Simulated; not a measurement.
# N₂ on a two-dimensional sheet of HfS₂ of the 1T type: a line through an energy map

How does the energy of N₂ on a two-dimensional sheet of HfS₂ of the 1T type (12 atoms of substrate and one adsorbate in a 2 × 2 cell) vary with height of the N2 axis above the plane of S5, at distance N13-N14 = 1.100 Å?

Computed with an electronic-structure code (DFT PBE+D3(BJ), scalar-relativistic, plane waves, PAW, unless a step's input says otherwise).

17 further runs of the same task are left out: 1 that didn't finish, 16 set aside as unsound or not needed.

### 1 The structure to begin with

Symmetry: Cm, No. 8, monoclinic system. The conventional cell has a = 12.535 Å, b = 7.237 Å, c = 20.911 Å, α = 90.00°, β = 90.00°, γ = 90.00°. Hf (site symmetry m) is surrounded by 6 S at 2.55 Å. Around Hf (site symmetry 1) lie 6 S at 2.55 Å and 1 N at 2.79 Å. Around S (site symmetry m) lie 2 N at 2.30 Å and 3 Hf at 2.55 Å. Around S (site symmetry 1) lie 1 N at 1.82 Å and 3 Hf at 2.55 Å. Around S (site symmetry m) lie 3 Hf at 2.55 Å. S (site symmetry 1) has 3 Hf at 2.55 Å as nearest neighbours. Only part of the 10 independent sites is listed.

Structure file:

```xyz
14
Lattice="7.2369 0.0000 0.0000 -3.6184 6.2673 0.0000 0.0000 0.0000 20.9111" Properties=species:S:1:pos:R:3 pbc="T T T"
Hf    0.0000    0.0000    5.4555
Hf   -1.8092    3.1337    5.4555
Hf    3.6184    0.0000    5.4555
Hf    1.8092    3.1337    5.4555
S     0.0000    2.0891    6.9111
S    -1.8092    5.2228    6.9111
S     3.6184    2.0891    6.9111
S     1.8092    5.2228    6.9111
S     1.8092    1.0446    4.0000
S     0.0000    4.1782    4.0000
S     5.4277    1.0446    4.0000
S     3.6184    4.1782    4.0000
N    -0.5500    4.1782    7.7111
N     0.5500    4.1782    7.7111
```

This is the geometry of the first run shown, built on a cell relaxed beforehand with the same method.

### 2 What is varied

Atoms count from 1 in the order of the input.

N2 lies flat over one site of a rigid substrate while its bond length and height are varied.

- distance N13-N14: 8 values from 1.000 to 3.000 Å
- height of the N2 axis above the plane of S5: 8 values from 0.80 to 3.60 Å

Nothing else is relaxed. Points are written as (first, second).

### 3 Grid point (1.100 Å, 0.80 Å)

A dipole layer in the vacuum cancels the field that periodic copies would set up if the slab's two faces differ.

File input.yaml:

```yaml
crystal:
  lattice:
    - [7.2368771685, -1.0e-10, 0.0]
    - [-3.6184385842, 6.2673194721, 0.0]
    - [0.0, 0.0, 20.9110906671]
  atoms:
    - { symbol: Hf, position: [0.0, 0.0, 0.2608924336] }
    - { symbol: Hf, position: [0.0, 0.5, 0.2608924336] }
    - { symbol: Hf, position: [0.5, 0.0, 0.2608924336] }
    - { symbol: Hf, position: [0.5, 0.5, 0.2608924336] }
    - { symbol: S, position: [0.1666666667, 0.3333333333, 0.3304988141] }
    - { symbol: S, position: [0.1666666667, 0.8333333333, 0.3304988141] }
    - { symbol: S, position: [0.6666666667, 0.3333333333, 0.3304988141] }
    - { symbol: S, position: [0.6666666667, 0.8333333333, 0.3304988141] }
    - { symbol: S, position: [0.3333333333, 0.1666666667, 0.1912860531] }
    - { symbol: S, position: [0.3333333333, 0.6666666667, 0.1912860531] }
    - { symbol: S, position: [0.8333333333, 0.1666666667, 0.1912860531] }
    - { symbol: S, position: [0.8333333333, 0.6666666667, 0.1912860531] }
    - { symbol: "N", position: [0.2573337016, 0.6666666667, 0.3687560247] }
    - { symbol: "N", position: [0.4093329651, 0.6666666667, 0.3687560247] }
basis:
  ecutwfc: 420
kpoints:
  mp_grid: { grid: [6, 6, 1] }
hamiltonian:
  xc: pbe
  pseudopotentials: { kind: paw, paw: { folder: soft_1 } }
  dispersion: d3bj
scf:
  occupations: { method: gaussian, width: 0.05 }
output:
  forces: true
  eigenvalues: true
efield:
  axis: 3
  dipole_correction: true
  ramp_width: 0.04
```

The run is started by

```sh
> dft run input.yaml --threads 2 --pin off --max-ram 6144MiB --backend cpu --events-out ev --progress --plain --runs-dir out
```

Log (excerpt; [...] marks lines left out):

```text
Warning: RAYON_NUM_THREADS=2 ignored (pool sized by the plan → 2); use --threads N
[...]
Pseudopotentials: kind: paw
Pseudopotential: Hf, paw, valence charge 26, recommended cutoff 420 eV (normal), <dir>
Pseudopotential: S, paw, valence charge 6, recommended cutoff 420 eV (normal), <dir>
Pseudopotential: N, paw, valence charge 5, recommended cutoff 420 eV (normal), <dir>
Functional definition: PBE
[...]
Crystal: 14 atoms, lattice volume = 948.440 Å³
Basis set: ecut = 420 eV, 18441 PW (Γ), exchange–correlation on 100×100×288 points (8 copies of the dense FFT grid, shifted against one another)
Bands: 98, of which v1, the nominal top of the filled ones, is band 81 counted from 1 (80 counted from 0)
Symmetry: 2 space group operations
[...]
Fermi energy:    -0.780206 eV
Dipole field:    D = 0.024177 V/Å  (p = 0.126722 e·Å, saw-weighted, corrected)
Work function:   Φ+ = 4.8612 eV   Φ− = 5.3668 eV
Levels:          The Fermi level and band energies are counted from a zero that moves with the ramp; work functions are not
[...]
--- Forces (eV/Å), atoms counted from 1 ---
  atom   1  Hf     0.00000000     0.81898015    -1.05653453
  atom   2  Hf    -0.33144846    -1.04576408    -1.09402209
  atom   3  Hf     0.00000000     1.31480388    -1.37669768
  atom   4  Hf     0.33144846    -1.04576408    -1.09402209
  atom   5  S     -0.00000000    -4.09944885    -1.61484256
  atom   6  S     -1.22301628     2.50455491    -1.33064724
  atom   7  S      0.00000000     0.08964054     0.18314698
  atom   8  S      1.22301628     2.50455491    -1.33064724
[...]
--- Band table (eV; the first three rows and the last of 13) ---
[...]
```

Wall time 2.3 min (2 threads of Arm Neoverse N1, shared host); peak memory 1.7 GiB.

Read from this run: work function 4.86 eV (top face), 5.37 eV (bottom face); dipole along +c 0.127 e·Å per cell.

### 4 Grid point (1.100 Å, 1.12 Å)

Edit input.yaml of step 3 so:

```diff
@@ -18,4 +18,4 @@
     - { symbol: S, position: [0.8333333333, 0.6666666667, 0.1912860531] }
-    - { symbol: "N", position: [0.2573337016, 0.6666666667, 0.3687560247] }
-    - { symbol: "N", position: [0.4093329651, 0.6666666667, 0.3687560247] }
+    - { symbol: "N", position: [0.2573337016, 0.6666666667, 0.384058909] }
+    - { symbol: "N", position: [0.4093329651, 0.6666666667, 0.384058909] }
 basis:
```

The run is started by

```sh
> dft run input.yaml --threads 2 --pin off --max-ram 6144MiB --backend cpu --events-out ev --progress --plain --runs-dir out
```

Log (excerpt; [...] marks lines left out):

```text
Warning: RAYON_NUM_THREADS=2 ignored (pool sized by the plan → 2); use --threads N
[...]
Pseudopotentials: kind: paw
Pseudopotential: Hf, paw, valence charge 26, recommended cutoff 420 eV (normal), <dir>
Pseudopotential: S, paw, valence charge 6, recommended cutoff 420 eV (normal), <dir>
Pseudopotential: N, paw, valence charge 5, recommended cutoff 420 eV (normal), <dir>
Functional definition: PBE
[...]
Crystal: 14 atoms, lattice volume = 948.440 Å³
[...]
  atom   1  Hf     0.00000000     0.23349149    -0.54020936
  atom   2  Hf    -0.32937250    -0.55243255    -1.09744419
  atom   3  Hf     0.00000000     0.33207313    -0.55481261
  atom   4  Hf     0.32937250    -0.55243255    -1.09744419
  atom   5  S     -0.00000000    -2.46095550    -1.33868601
  atom   6  S     -1.20618199     1.90948564    -2.11572378
  atom   7  S      0.00000000     0.05129432     0.14175333
  atom   8  S      1.20618199     1.90948564    -2.11572378
[...]
--- Band table (eV; the first three rows and the last of 13) ---
[...]
```

It took 2.1 min on 2 threads of Arm Neoverse N1, shared host; peak memory 1.7 GiB.

From the log: gap on the mesh 0.21 eV (a mesh can miss band crossings, so it may be none); dipole along +c 0.088 e·Å per cell.

### 5 The run at (1.100 Å, 2.08 Å)

Edit input.yaml of step 4 so:

```diff
@@ -18,4 +18,4 @@
     - { symbol: S, position: [0.8333333333, 0.6666666667, 0.1912860531] }
-    - { symbol: "N", position: [0.2573337016, 0.6666666667, 0.384058909] }
-    - { symbol: "N", position: [0.4093329651, 0.6666666667, 0.384058909] }
+    - { symbol: "N", position: [0.2573337016, 0.6666666667, 0.4299675617] }
+    - { symbol: "N", position: [0.4093329651, 0.6666666667, 0.4299675617] }
 basis:
```

The run is started by

```sh
> dft run input.yaml --threads 2 --pin off --max-ram 6144MiB --backend cpu --events-out ev --progress --plain --runs-dir out
```

Log:

```text
[... 39 lines left out ...]
SCF 1 converged in 11 iterations: F = -70894.536002 eV  dr2 = 2.04e-8
SCF converged after 11 iterations
Free energy (F): -70894.536002 eV
Harris-Foulkes:  -70894.536002 eV  (|F-HF|=2.50e-8)
Internal energy: -70894.536002 eV  (E = F + TS)
E sigma→0 (E₀):  -70894.536002 eV
Fermi energy:    -1.367356 eV
Dipole field:    D = 0.004720 V/Å  (p = 0.024739 e·Å, saw-weighted, corrected)
Work function:   Φ+ = 5.6751 eV   Φ− = 5.7738 eV
Levels:          The Fermi level and band energies are counted from a zero that moves with the ramp; work functions are not
--- Per-component energies (eV) ---
  E_band       = -2597.960235
  E_kinetic    = 2713.390300
  E_local      = -149349.566859  (includes V_loc(G=0)·N_el)
  E_nonlocal   = 595.096237
  E_hartree    = 72810.727490
  E_xc         = -1889.914612
  E_vxc        = -1822.354544  (∫ρ·V_xc dr)
  E_paw        = -35915.732615  (= ΣΔE_a)
  E_vpaw       = -356.619167  (= ΣTr[D̂ρ^β])
  E_aug_tail   = 0.001981  (compensation charges beyond the density's cutoff)
  E_efield     = 0.000058  (sawtooth field / dipole correction)
  E_vefield    = 0.628456  (∫n·V_field dr)
  E_ewald      = 40144.457362
  E_disp       = -2.995344  (pairwise vdW)
  E_smearing   = -0.000000  (= −TS)
  E_closure    = -0.000000  (closes the sum)
  Σ components = -70894.536002   (vs F -70894.536002, Δ=0.00e0)
--- Forces (eV/Å), atoms counted from 1 ---
  atom   1  Hf     0.00000000     0.00454062    -0.03652107
  atom   2  Hf    -0.01753348    -0.01687062    -0.10614572
  atom   3  Hf    -0.00000000    -0.05672520     0.01060171
  atom   4  Hf     0.01753348    -0.01687062    -0.10614572
  atom   5  S     -0.00000000    -0.29022082    -0.32282328
  atom   6  S     -0.24135836     0.25095766    -0.55683006
  atom   7  S      0.00000000     0.00674629     0.03639402
  atom   8  S      0.24135836     0.25095766    -0.55683006
  atom   9  S     -0.00834477     0.04092619    -0.02476928
  atom  10  S     -0.00000000    -0.00017201     0.03093357
  atom  11  S      0.00834477     0.04092619    -0.02476928
  atom  12  S     -0.00000000    -0.00952526     0.02353128
  atom  13  N     -0.56378623    -0.10233552     0.81668141
  atom  14  N      0.56378623    -0.10233552     0.81668141
  max |Σ_I F_I| component: 1.11e-5 eV/Å
--- Band table (eV; the first three rows and the last of 13) ---
  k-point 0: bands = ["-63.8958", "-63.8918", "-63.8763", "-63.8711", "-32.6357", "-32.6298", "-32.6207", "-32.5437", "-32.5096", "-32.5028", "-32.4930", "-32.4772", "-32.4759", "-32.4716", "-32.4297", "-32.4241", "-23.8425", "-14.8500", "-14.0196", "-13.9514", "-13.9508", "-13.9481", "-13.8265", "-13.8196", "-13.8152", "-13.8114", "-13.8098", "-13.8089", "-13.8082", "-13.8055", "-13.8047", "-13.8018", "-13.7999", "-13.7990", "-13.7963", "-13.7925", "-13.7912", "-13.7900", "-13.7859", "-13.7856", "-13.7832", "-13.7823", "-13.7821", "-13.7805", "-13.7753", "-13.7722", "-13.7402", "-13.7265", "-13.7124", "-13.2460", "-13.0724", "-13.0616", "-13.0511", "-9.2978", "-7.7763", "-7.4158", "-6.7513", "-6.7431", "-6.5763", "-6.3621", "-5.6038", "-4.9822", "-4.9800", "-4.9081", "-4.5713", "-4.5645", "-4.3849", "-4.3833", "-4.3785", "-4.2910", "-4.2469", "-4.2297", "-3.2859", "-3.2643", "-3.1719", "-3.0188", "-3.0095", "-3.0044", "-2.6198", "-1.9724", "-1.9548", "-0.7799", "-0.7469", "-0.7043", "0.1108", "0.1137", "0.8385", "2.1495", "2.2212", "2.2273", "2.2468", "2.3133", "2.3206", "2.3597", "2.4347", "3.4488", "3.7275", "3.8106"]
  k-point 1: bands = ["-63.8956", "-63.8918", "-63.8765", "-63.8711", "-32.6287", "-32.6168", "-32.6125", "-32.5412", "-32.5096", "-32.5050", "-32.4936", "-32.4851", "-32.4786", "-32.4737", "-32.4433", "-32.4267", "-23.8425", "-14.7730", "-14.0123", "-13.9655", "-13.9505", "-13.9495", "-13.8476", "-13.8388", "-13.8278", "-13.8262", "-13.8195", "-13.8148", "-13.8109", "-13.8088", "-13.8080", "-13.8076", "-13.8056", "-13.8042", "-13.8017", "-13.7992", "-13.7961", "-13.7952", "-13.7924", "-13.7903", "-13.7898", "-13.7859", "-13.7829", "-13.7812", "-13.7762", "-13.7723", "-13.6736", "-13.6572", "-13.6363", "-13.2569", "-13.1489", "-13.1116", "-13.0929", "-9.2974", "-7.7419", "-7.4191", "-6.6058", "-6.5768", "-6.4649", "-6.2964", "-5.5823", "-5.0933", "-5.0913", "-4.9905", "-4.6965", "-4.5292", "-4.3589", "-4.3560", "-4.3400", "-4.2540", "-4.2039", "-4.1953", "-3.3848", "-3.3615", "-3.2558", "-3.2367", "-3.1007", "-3.0237", "-2.5288", "-2.4389", "-2.1722", "-0.6656", "-0.4708", "-0.4258", "0.1397", "0.3626", "1.0026", "2.0045", "2.0543", "2.0891", "2.2332", "2.2557", "2.2825", "2.3177", "2.4590", "3.2961", "3.6647", "3.7694"]
  k-point 2: bands = ["-63.8953", "-63.8918", "-63.8767", "-63.8711", "-32.6121", "-32.5918", "-32.5813", "-32.5348", "-32.5110", "-32.5102", "-32.5057", "-32.4987", "-32.4911", "-32.4800", "-32.4675", "-32.4330", "-23.8425", "-14.5612", "-14.0550", "-13.9907", "-13.9497", "-13.9480", "-13.9133", "-13.8793", "-13.8652", "-13.8255", "-13.8195", "-13.8152", "-13.8103", "-13.8081", "-13.8068", "-13.8063", "-13.8057", "-13.8033", "-13.8009", "-13.7993", "-13.7954", "-13.7933", "-13.7914", "-13.7911", "-13.7868", "-13.7842", "-13.7824", "-13.7796", "-13.7779", "-13.7723", "-13.6653", "-13.5281", "-13.5039", "-13.3043", "-13.2784", "-13.2149", "-13.2004", "-9.2966", "-7.6844", "-7.4264", "-6.3335", "-6.2461", "-6.1835", "-5.9274", "-5.4852", "-5.2673", "-5.2241", "-5.1511", "-4.9222", "-4.4467", "-4.4272", "-4.4245", "-4.3444", "-4.3162", "-4.1148", "-4.1080", "-3.9279", "-3.9255", "-3.4544", "-3.2405", "-3.1972", "-3.0058", "-2.8084", "-2.5525", "-2.3408", "-0.5256", "-0.0217", "0.1375", "0.1904", "0.8805", "1.3744", "1.5637", "1.5896", "1.7862", "2.0452", "2.2066", "2.2477", "2.3083", "2.4640", "2.9742", "3.5214", "3.5559"]
  k-point 12: bands = ["-63.8938", "-63.8935", "-63.8761", "-63.8716", "-32.5932", "-32.5799", "-32.5579", "-32.5381", "-32.5283", "-32.5207", "-32.5060", "-32.5022", "-32.4952", "-32.4841", "-32.4622", "-32.4504", "-23.8425", "-14.3809", "-14.1285", "-14.0053", "-13.9702", "-13.9341", "-13.9210", "-13.9033", "-13.8795", "-13.8230", "-13.8224", "-13.8110", "-13.8086", "-13.8081", "-13.8076", "-13.8075", "-13.8072", "-13.8051", "-13.8004", "-13.7933", "-13.7910", "-13.7908", "-13.7899", "-13.7878", "-13.7862", "-13.7853", "-13.7847", "-13.7836", "-13.7831", "-13.7531", "-13.6777", "-13.5407", "-13.3888", "-13.3592", "-13.3286", "-13.3062", "-13.2054", "-9.3105", "-7.6464", "-7.4190", "-6.2868", "-5.9843", "-5.7959", "-5.6514", "-5.4767", "-5.3513", "-5.2975", "-5.2119", "-5.0293", "-4.8957", "-4.5674", "-4.4689", "-4.3550", "-4.2346", "-4.1762", "-4.0415", "-3.9256", "-3.8367", "-3.8036", "-3.4534", "-3.2354", "-2.9777", "-2.8760", "-2.6559", "-2.3989", "-0.1625", "0.1102", "0.3077", "0.6668", "0.8328", "1.1119", "1.2962", "1.5163", "1.7728", "1.9735", "2.1203", "2.2838", "2.3263", "2.5173", "3.1295", "3.2356", "3.3573"]
```

It took 2.6 min on 2 threads of Arm Neoverse N1, shared host; peak memory 1.7 GiB.

Read from this run: gap on the mesh 1.17 eV; ionisation potential 6.26 eV (top face), 6.36 eV (bottom face); electron affinity 5.09 eV (top face), 5.19 eV (bottom face); dipole along +c 0.025 e·Å per cell.

### 6 The run at (1.100 Å, 2.60 Å)

Edit input.yaml of step 5 so:

```diff
@@ -18,4 +18,4 @@
     - { symbol: S, position: [0.8333333333, 0.6666666667, 0.1912860531] }
-    - { symbol: "N", position: [0.2573337016, 0.6666666667, 0.4299675617] }
-    - { symbol: "N", position: [0.4093329651, 0.6666666667, 0.4299675617] }
+    - { symbol: "N", position: [0.2573337016, 0.6666666667, 0.4548347486] }
+    - { symbol: "N", position: [0.4093329651, 0.6666666667, 0.4548347486] }
 basis:
```

The run is started by

```sh
> dft run input.yaml --threads 2 --pin off --max-ram 6144MiB --backend cpu --events-out ev --progress --plain --runs-dir out
```

Log (excerpt; [...] marks lines left out):

```text
[...]
SCF converged after 11 iterations
Free energy (F): -70894.995471 eV
[...]
E sigma→0 (E₀):  -70894.995471 eV
Fermi energy:    -1.365036 eV
Dipole field:    D = 0.002420 V/Å  (p = 0.012687 e·Å, saw-weighted, corrected)
Work function:   Φ+ = 5.6945 eV   Φ− = 5.7452 eV
Levels:          The Fermi level and band energies are counted from a zero that moves with the ramp; work functions are not
[...]
  atom   2  Hf    -0.00321488     0.00346898    -0.01146617
  atom   3  Hf    -0.00000000    -0.02470997     0.02123540
  atom   4  Hf     0.00321488     0.00346898    -0.01146617
  atom   5  S     -0.00000000    -0.06847503    -0.08344578
  atom   6  S     -0.05968967     0.05608677    -0.14763994
  atom   7  S      0.00000000     0.00232197     0.01507797
  atom   8  S      0.05968967     0.05608677    -0.14763994
[...]
--- Band table (eV; the first three rows and the last of 13) ---
[...]
```

Wall time 2.4 min (2 threads of Arm Neoverse N1, shared host); peak memory 1.7 GiB.

Read from this run: gap on the mesh 1.20 eV; ionisation potential 6.30 eV (top face), 6.35 eV (bottom face); electron affinity 5.09 eV (top face), 5.14 eV (bottom face); dipole along +c 0.013 e·Å per cell.

(Part 1 of 3 ends here.)
